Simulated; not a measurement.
# Ho3F2: a trial structure relaxed, part 3 of 3

Aim: relax a trial structure of Ho3F2 and see where it ends.

DFT PBE, scalar-relativistic, plane waves, PAW; 4f electrons in the core of a trivalent norm-conserving potential. The steps go on from the part before.

### Step 6. Summary of results

The summary covers parts 1 to 3. Changes of volume or cell count from the first structure of part 1.

| quantity | value |
| --- | --- |
| symmetry at the end (tolerance 0.05 Å) | space group Pmmm (No. 47) |
| conventional cell | a = 4.606 Å, b = 5.088 Å, c = 5.864 Å, α = 90.00°, β = 90.00°, γ = 90.00° |
| volume | 27.49 Å³/atom |
| energy over the elements (uncorrected; H, N, O, F and Cl as molecules) | -0.16 eV/atom |
| gap on the mesh | none (metal) |

**Reading.** The space group Pmmm (No. 47) is kept, and the volume per atom grows by 5.9 % from the first guess. A negative formation energy is needed for stability but isn't enough; other structures and compounds were not set against it here. No finished test with a distortion of lower symmetry is shown, so the end may be a saddle point. Spin-orbit coupling is left out for Ho. Spin polarisation is off in the runs that give these values; a magnetic solution could lie lower. The lanthanide's 4f electrons sit in the core of its potential, so it is trivalent by construction and shows no f bands or moments.

Run times: 4 of the runs behind this (inputs of 5 atoms) needed 17 s to 4 min of wall time each, on one thread of Arm Neoverse V2. For example: PBE single point, 17 s; PBE cell relaxation (2 runs), 1.9 to 4 min each. This isn't a like-for-like benchmark. The hosts were shared, and the program was a development build.
